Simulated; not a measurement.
# BHO₂F−: an energy map over bond length B2–O3 and dihedral O1–B2–O3–H5

A grid of calculations on BFHO2, SMILES [O-]B(O)F, charge −1, to see where the energy is lowest and how it rises around there.

The runs use an electronic-structure code; RKS PBE0-D4/def2-TZVPD.

## (1) The system as given

SMILES `[O-]B(O)F`, 5 atoms, charge -1, spin multiplicity 1.

Atoms are counted from 1 here; the program's logs count them from 0.

Bond lengths: O1–B2 1.294 Å, B2–O3 1.445 Å, B2–F4 1.426 Å, O3–H5 0.971 Å. Angles: O1–B2–O3 127.0°, O1–B2–F4 125.9°, O3–B2–F4 107.1°, B2–O3–H5 103.5°.

Coordinates:

```
atom     x (Å)     y (Å)     z (Å)
  O1  -1.07646  -0.33847   0.95225
  B2  -0.39268   0.03568  -0.08114
  O3   1.04620   0.06305  -0.20822
  F4  -0.93253   0.50175  -1.31612
  H5   1.35548  -0.26201   0.65323
```

This geometry comes from a loose relaxation at PBE in a small basis, which is not shown.

## (3) Setting up the map

The axes are (1) bond length B2–O3: 11 values from 1.175 to 2.149 Å; (2) dihedral O1–B2–O3–H5: 12 values from −180 to 150 °, periodic.

Nothing else is relaxed (all other coordinates rigid). Energies count from the relaxed molecule at the same level.

(The set-up runs are not shown.)

## (4) Point bond length B2–O3 = 1.467 Å, dihedral O1–B2–O3–H5 = 0°

Input file input.yaml:

```yaml
crystal:
  periodic: [false, false, false]
  atoms:
    - { symbol: O, position_ang: [-1.063329, -0.334476, 0.940791] }
    - { symbol: B, position_ang: [-0.389868, 0.037621, -0.086555] }
    - { symbol: O, position_ang: [1.071893, 0.062198, -0.207957] }
    - { symbol: F, position_ang: [-0.923463, 0.494456, -1.29642] }
    - { symbol: H, position_ang: [1.373083, -0.258617, 0.644481] }
total_charge: -1
basis:
  gaussian: { orbitals: def2-TZVPD }
hamiltonian:
  xc: pbe0
  dispersion: d4
output:
  forces: true
```

Run with:

```sh
> dft run input.yaml --threads 1 --pin off --max-ram 2560MiB --backend cpu --events-out ev --progress --plain --runs-dir out
```

The session goes on with these runs: all other points of the grid.

Before running it: what results should come out? Wanted: lowest point; highest computed point; largest force on an atom.

The runs gave:

| quantity | value |
| --- | --- |
| lowest point | bond length B2–O3 = 1.467 Å, dihedral O1–B2–O3–H5 = 0°, 1.5 kJ/mol |
| highest computed point | bond length B2–O3 = 1.175 Å, dihedral O1–B2–O3–H5 = −90°, 231 kJ/mol above the lowest |
| largest force on an atom (eV/Å) | 0.7 at bond length B2–O3 = 1.467 Å, dihedral O1–B2–O3–H5 = −60° to 17.4 at bond length B2–O3 = 1.175 Å, dihedral O1–B2–O3–H5 = −90°; 0.8 at the lowest point |
| time for the whole task | 4.9 min on 1 thread, shared host |

What this shows: The lowest computed point is at bond length B2–O3 = 1.467 Å, dihedral O1–B2–O3–H5 = 0°, 1.5 kJ/mol from the relaxed molecule at the same level. The grid is coarse, so the true minimum lies between grid points and may sit elsewhere than the lowest one. There is a further well near bond length B2–O3 = 1.467 Å, dihedral O1–B2–O3–H5 = −180° (11 kJ/mol above the lowest at that grid point). The highest computed point, bond length B2–O3 = 1.175 Å, dihedral O1–B2–O3–H5 = −90°, lies 231 kJ/mol above the lowest. On the interpolated surface the easiest way out of the lowest well to the well at bond length B2–O3 = 1.467 Å, dihedral O1–B2–O3–H5 = −180° passes a barrier of about 41 kJ/mol. Round the minimum the two coordinates are nearly uncoupled.

Hardware used for the timed run behind this: one thread of Arm Neoverse V2. The machine was shared with other jobs. The program was a development build.
